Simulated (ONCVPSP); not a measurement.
# How the scale of all radii shapes an ONCV potential for Fm

Aim: generate and test one potential in full, then change the scale of all radii and see what happens to hardness, ghosts and transferability.

Method: ONCVPSP 4.0.1, PBEsol, scalar-relativistic.

2 further runs of the same task are left out: 2 that didn't finish.

**1. Starting point**

The settings as typed:

- element: fermium (Fm, Z = 100)
- type: optimised norm-conserving Vanderbilt (ONCV)
- frozen core: [Xe] 4f14 5d10
- valence charge: 22
- reference configuration: 5f12 6s2 6p6 7s1.5 7p0.5
- partial waves: 6s+7s: rc 1.92 bohr, ncon 4, nbas 8, qcut 5.6 1/bohr, 2 projectors; 6p+7p: rc 2.88 bohr, ncon 5, nbas 9, qcut 5.5 1/bohr, 2 projectors; d scattering state at 0.1 Ha: rc 2.84 bohr, ncon 3, nbas 6, qcut 3.1 1/bohr, 2 projectors, debl 3 Ha; 5f: rc 1.10 bohr, ncon 5, nbas 10, qcut 14.1 1/bohr, 1 projector
- local potential: polynomial inside 1.00 bohr (lpopt 5, dvloc0 0 Ha)
- core correction: not asked for

The nodes and maxima of the atom's own shells, from an earlier all-electron run, set the scale for the radii.

All-electron outer shells of the reference configuration (PBEsol, scalar-relativistic, ld1.x):

```tsv
shell	level (eV)	outermost node (bohr)	outermost maximum (bohr)
5d	-137.44	0.37	0.68
6s	-61.19	0.66	1.14
6p	-25.99	0.76	1.39
5f	-6.01	0.37	0.82
7s	-4.70	1.50	3.14
7p	-1.26	1.99	4.93
6d	-1.18	0.91	2.36
```

**2. The first potential**

Fm.dat

```
# ATOM AND REFERENCE CONFIGURATION
# atsym  z   nc   nv     iexc    psfile
  Fm 100.00   13    5  -116133      upf
#
#   n    l    f
    1    0    2.00
    2    0    2.00
    2    1    6.00
    3    0    2.00
    3    1    6.00
    3    2   10.00
    4    0    2.00
    4    1    6.00
    4    2   10.00
    4    3   14.00
    5    0    2.00
    5    1    6.00
    5    2   10.00
    5    3   12.00
    6    0    2.00
    6    1    6.00
    7    0    1.50
    7    1    0.50
#
# PSEUDOPOTENTIAL AND OPTIMIZATION
# lmax
    3
#
#   l,   rc,      ep,       ncon, nbas, qcut
    0    1.92    0.00    4    8    5.60
    1    2.88    0.00    5    9    5.50
    2    2.84    0.10    3    6    3.10
    3    1.10    0.00    5   10   14.10
#
# LOCAL POTENTIAL
# lloc, lpopt,  rc(5),   dvloc0
    4    5    1.00    0.00
#
# VANDERBILT-KLEINMAN-BYLANDER PROJECTORs
# l, nproj, debl
    0    2    2.70
    1    2    1.10
    2    2    3.00
    3    1    2.00
#
# MODEL CORE CHARGE
# icmod, fcfact, rcfact
    0    0.00    0.00
#
# LOG DERIVATIVE ANALYSIS
# epsh1, epsh2, depsh
   -4.00    5.00    0.02
#
# OUTPUT GRID
# rlmax, drl
    6.00    0.01
#
# TEST CONFIGURATIONS
# ncnf
    4
# nvcnf
#   n    l    f
    5
    5    3   12.00
    6    0    2.00
    6    1    6.00
    7    0    2.00
    7    1    0.00
#
    5
    5    3   12.00
    6    0    2.00
    6    1    6.00
    7    0    1.00
    7    1    0.00
#
    5
    5    3   12.00
    6    0    2.00
    6    1    6.00
    7    0    0.00
    7    1    0.00
#
    5
    5    3   10.00
    6    0    2.00
    6    1    6.00
    7    0    0.00
    7    1    0.00
#
```

On the command line:

```console
$ oncvpsp.x < Fm.dat > Fm.out
```

What the program wrote to Fm.out (without the consistency checks and plot data):

```text
ONCVPSP  (Optimized Norm-Conservinng Vanderbilt PSeudopotential)
scalar-relativistic version 4.0.1

#   n    l    f        energy (Ha)
    1    0    2.00    -5.2533141E+03
    2    0    2.00    -1.0150690E+03
    2    1    6.00    -8.1369207E+02
    3    0    2.00    -2.6287838E+02
    3    1    6.00    -2.0811473E+02
    3    2   10.00    -1.6708987E+02
    4    0    2.00    -7.0081697E+01
    4    1    6.00    -5.2285906E+01
    4    2   10.00    -3.6660229E+01
    4    3   14.00    -2.0852298E+01
    5    0    2.00    -1.6106537E+01
    5    1    6.00    -1.0400658E+01
    5    2   10.00    -5.0508679E+00
    5    3   12.00    -2.2083999E-01
    6    0    2.00    -2.2487945E+00
    6    1    6.00    -9.5509157E-01
    7    0    1.50    -1.7265657E-01
    7    1    0.50    -4.6368733E-02

Reference configufation results
  iterations    43
  all-electron total energy (Ha)   -3.47255181D+04

Begin loop to  construct optimized pseudo wave functions
and semi-local pseudopoentials for all angular momenta

Calculating optimized projector #   1

 for l=   0

    Fraction of norm inside rc  0.938923
    Optimizing pswf for qcut=   5.59 a_B^-1,  ecut=  15.62 Ha
    Residual kinetic energy error=  7.92D-05 Ha

    Energy error per electron        Cutoff
         Ha          eV             Ha
         0.01000     0.27211        9.85
         0.00100     0.02721       12.82
         0.00010     0.00272       15.54
         0.00001     0.00027       45.47

Calculating optimized projector #   2

 for l=   0

    Fraction of norm inside rc  0.049179
    Optimizing pswf for qcut=   5.59 a_B^-1,  ecut=  15.62 Ha
    Residual kinetic energy error=  4.61D-05 Ha

    Energy error per electron        Cutoff
         Ha          eV             Ha
         0.01000     0.27211        7.25
         0.00100     0.02721       11.70
         0.00010     0.00272       14.64
         0.00001     0.00027       26.41

Calculating optimized projector #   1

 for l=   1

    Fraction of norm inside rc  0.972725
    Optimizing pswf for qcut=   5.50 a_B^-1,  ecut=  15.14 Ha
    Residual kinetic energy error=  6.36D-08 Ha

    Energy error per electron        Cutoff
         Ha          eV             Ha
         0.01000     0.27211        5.13
         0.00100     0.02721        6.65
         0.00010     0.00272        8.06
         0.00001     0.00027        9.36

Calculating optimized projector #   2

 for l=   1

    Fraction of norm inside rc  0.041761
    Optimizing pswf for qcut=   5.50 a_B^-1,  ecut=  15.14 Ha
    Residual kinetic energy error=  4.21D-08 Ha

    Energy error per electron        Cutoff
         Ha          eV             Ha
         0.01000     0.27211        3.01
         0.00100     0.02721        4.81
         0.00010     0.00272        6.26
         0.00001     0.00027        7.77

WARNING wellstate: moderately localized bound state found for n= 6 l=  2
WARNING scattering state with energy  0.05000000
WARNING will be used for the first projector

   Wellstate for l =  2  n =  7
     eigenvalue =   0.0500
     asymptotic potential =   0.5500
     half-point radius = 24.5132

   Wellstate for l =  2  n =  9
     eigenvalue =   3.0500
     asymptotic potential =   3.5500
     half-point radius =  4.7604

Calculating optimized projector #   1

 for l=   2

    Fraction of norm inside rc  0.088661
    Optimizing pswf for qcut=   3.10 a_B^-1,  ecut=   4.79 Ha
    Residual kinetic energy error=  4.54D-04 Ha

    Energy error per electron        Cutoff
         Ha          eV             Ha
         0.01000     0.27211        2.68
         0.00100     0.02721        4.27
         0.00010     0.00272        9.38
         0.00001     0.00027       17.72

Calculating optimized projector #   2

 for l=   2

    Fraction of norm inside rc  0.204612
    Optimizing pswf for qcut=   3.10 a_B^-1,  ecut=   4.79 Ha
    Residual kinetic energy error=  2.33D-01 Ha

    Energy error per electron        Cutoff
         Ha          eV             Ha
         0.01000     0.27211        6.89
         0.00100     0.02721       18.85
         0.00010     0.00272       23.91
         0.00001     0.00027       41.01

Calculating optimized projector #   1

 for l=   3

    Fraction of norm inside rc  0.583426
    Optimizing pswf for qcut=  14.11 a_B^-1,  ecut=  99.59 Ha
    Residual kinetic energy error=  3.10D-05 Ha

    Energy error per electron        Cutoff
         Ha          eV             Ha
         0.01000     0.27211       69.59
         0.00100     0.02721       83.24
         0.00010     0.00272       93.83
         0.00001     0.00027      164.52

Construct Vanderbilt / Kleinmman-Bylander projectors

B matrix Hermiticity error, ll=   0
   1   2    2.4653E-04

  Orthonormal projector coefficients  1.9618E+01  1.7652E+00

B matrix Hermiticity error, ll=   1
   1   2    4.6054E-05

  Orthonormal projector coefficients  1.2428E+01  6.3279E-01

B matrix Hermiticity error, ll=   2
   1   2   -5.9339E-05

  Orthonormal projector coefficients  5.9201E+00 -3.0580E+00

Pseudoatom total energy -163.071493

Diagnostic tests using Vanderbilt-Kleinman-Bylander pseudopotentials
  1 or more projectors used as specified by nproj input data

   l    rcore       rmatch      e in        delta e   norm test  slope test

   0   1.9258770   1.9843508  -2.2487945   0.0000020   1.0002085   1.0002025
   0   1.9258770   1.9843508  -0.1726566   0.0000026   1.0000384   1.0000317

   1   2.8926190   2.9804452  -0.9550916   0.0000008   1.0001304   1.0001269
   1   2.8926190   2.9804452  -0.0463687   0.0000004   1.0000139   1.0000110

   2   2.8411705   2.9274346   0.0500000  -0.0000533   1.0000002   1.0000002
   2   2.8411705   2.9274346   3.0500000  -0.0000541   1.0000895   1.0000895

   3   1.1041202   1.1376437  -0.2208400   0.0000559   1.0000173   0.9999815

 Testing for bound ghosts
   n   l    E NL Schr. Eq   E Basis Diag.   E Cutoff

       0                      -11.042492     71.31  WARNING - GHOST(-)
   1   0       -2.248792       -2.248790     71.31
   2   0       -0.172654       -0.125372     71.31

       1                       -3.559852     47.54  WARNING - GHOST(-)
   2   1       -0.955091       -0.955080     47.54
   3   1       -0.046368       -0.021067     47.54

       2                       -2.389731     22.84  WARNING - GHOST(-)
   3   2       -0.043466       -0.037280     22.84

   4   3       -0.220784       -0.209552    404.57

 Testing for highly-localized positive-energy ghosts
       l    <radius>/rc     E Basis Diag.   E Cutoff

Test configuration 0

   n   l     f        eae           eps        diff
   1   0  2.0000-5253.31408423
   2   0  2.0000-1015.06904134
   2   1  6.0000 -813.69207039
   3   0  2.0000 -262.87838248
   3   1  6.0000 -208.11472901
   3   2 10.0000 -167.08987028
   4   0  2.0000  -70.08169715
   4   1  6.0000  -52.28590568
   4   2 10.0000  -36.66022857
   4   3 14.0000  -20.85229795
   5   0  2.0000  -16.10653704
   5   1  6.0000  -10.40065772
   5   2 10.0000   -5.05086789
   5   3 12.0000   -0.22083999   -0.22078408    5.59D-05
   6   0  2.0000   -2.24879448   -2.24879246    2.02D-06
   6   1  6.0000   -0.95509157   -0.95509079    7.81D-07
   7   0  1.5000   -0.17265657   -0.17265394    2.64D-06
   7   1  0.5000   -0.04636873   -0.04636831    4.23D-07

    Total energies and differences
      AE_ref= -3.47255181D+04  AE_tst= -3.47255181D+04  dif=  0.00D+00
      PS_ref= -1.63071493D+02  PS_tst= -1.63071493D+02  dif= -5.68D-14
      PSP excitation error=  5.68D-14

Test configuration 1

   n   l     f        eae           eps        diff
   1   0  2.0000-5253.27692646
   2   0  2.0000-1015.03217612
   2   1  6.0000 -813.65521090
   3   0  2.0000 -262.84175949
   3   1  6.0000 -208.07810883
   3   2 10.0000 -167.05324286
   4   0  2.0000  -70.04500724
   4   1  6.0000  -52.24920693
   4   2 10.0000  -36.62353116
   4   3 14.0000  -20.81563018
   5   0  2.0000  -16.06977744
   5   1  6.0000  -10.36382276
   5   2 10.0000   -5.01389507
   5   3 12.0000   -0.18358361   -0.18350807    7.55D-05
   6   0  2.0000   -2.21080198   -2.21089532   -9.33D-05
   6   1  6.0000   -0.91736314   -0.91748649   -1.23D-04
   7   0  2.0000   -0.14980045   -0.14979793    2.51D-06

    Total energies and differences
      AE_ref= -3.47255181D+04  AE_tst= -3.47255797D+04  dif= -6.16D-02
      PS_ref= -1.63071493D+02  PS_tst= -1.63133160D+02  dif= -6.17D-02
      PSP excitation error=  5.10D-05

Test configuration 2

   n   l     f        eae           eps        diff
   1   0  2.0000-5253.52854785
   2   0  2.0000-1015.28289041
   2   1  6.0000 -813.90593203
   3   0  2.0000 -263.09168333
   3   1  6.0000 -208.32802530
   3   2 10.0000 -167.30317961
   4   0  2.0000  -70.29505273
   4   1  6.0000  -52.49927338
   4   2 10.0000  -36.87359090
   4   3 14.0000  -21.06560459
   5   0  2.0000  -16.31993579
   5   1  6.0000  -10.61418121
   5   2 10.0000   -5.26461542
   5   3 12.0000   -0.43491956   -0.43494938   -2.98D-05
   6   0  2.0000   -2.46384262   -2.46375800    8.46D-05
   6   1  6.0000   -1.16980109   -1.16970687    9.42D-05
   7   0  1.0000   -0.35123301   -0.35122048    1.25D-05

    Total energies and differences
      AE_ref= -3.47255181D+04  AE_tst= -3.47253315D+04  dif=  1.87D-01
      PS_ref= -1.63071493D+02  PS_tst= -1.62884710D+02  dif=  1.87D-01
      PSP excitation error= -1.35D-04

Test configuration 3

   n   l     f        eae           eps        diff
   1   0  2.0000-5253.81914445
   2   0  2.0000-1015.57198902
   2   1  6.0000 -814.19503552
   3   0  2.0000 -263.37950780
   3   1  6.0000 -208.61583635
   3   2 10.0000 -167.59102340
   4   0  2.0000  -70.58306208
   4   1  6.0000  -52.78731188
   4   2 10.0000  -37.16161629
   4   3 14.0000  -21.35349426
   5   0  2.0000  -16.60807488
   5   1  6.0000  -10.90261050
   5   2 10.0000   -5.55355990
   5   3 12.0000   -0.72425154   -0.72443402   -1.82D-04
   6   0  2.0000   -2.75575195   -2.75538604    3.66D-04
   6   1  6.0000   -1.45924758   -1.45879384    4.54D-04

    Total energies and differences
      AE_ref= -3.47255181D+04  AE_tst= -3.47248707D+04  dif=  6.47D-01
      PS_ref= -1.63071493D+02  PS_tst= -1.62423649D+02  dif=  6.48D-01
      PSP excitation error= -4.43D-04

Test configuration 4

psatom: WARNING lschvkbb convergence error n,l,iter=   3   1   3
ea(ii),et,emin,emax -4.636831E-02 -5.100514E-02 -5.100514E-02 -5.100514E-02
run_config: WARNING for fully non-local PS atom, stg. 1
 WARNING no output for configuration 5
```

Wall time 6.5 s (1 thread, shared host).

The projector energies used in the d channel were 0.050, 3.050 Ha; the program set a typed value aside.

All-electron and pseudo partial waves u(r) = r·R(r), from the program's wave files:

```
r (bohr)    6p AE   6p PS
   0.144  -0.0434  0.0248
   0.288   0.2300  0.0961
   0.432  -0.3530  0.2054
   0.576  -0.4484  0.3391
   0.720  -0.1184  0.4811
   0.864   0.2957  0.6153
   1.008   0.6217  0.7280
   1.152   0.8218  0.8095
   1.296   0.9130  0.8549
   1.440   0.9260  0.8640
   1.584   0.8888  0.8409
   1.728   0.8227  0.7924
   1.872   0.7426  0.7265
   2.016   0.6581  0.6511
   2.160   0.5753  0.5729
   2.304   0.4978  0.4972
   2.448   0.4273  0.4272
   2.592   0.3645  0.3645
   2.736   0.3095  0.3094
   2.880   0.2617  0.2616
   3.024   0.2206  0.2205
   3.168   0.1854  0.1854
   3.312   0.1556  0.1556
   3.456   0.1303  0.1303
   3.600   0.1090  0.1089
   3.744   0.0910  0.0910
```

**3. The configuration tests of the same run**

1 test gave no usable energy difference (5f10 6s2 6p6 7s0 7p0).

Energies count from the reference configuration 5f12 6s2 6p6 7s1.5 7p0.5; the error is all-electron less pseudo.

```tsv
valence configuration	charge	ΔE all-electron (eV)	error AE − PS (meV)
5f12 6s2 6p6 7s2 7p0	0	-1.677	+1.4
5f12 6s2 6p6 7s1 7p0	+1	5.079	-3.7
5f12 6s2 6p6 7s0 7p0	+2	17.617	-12
```

(Part 1 of 3 ends here.)
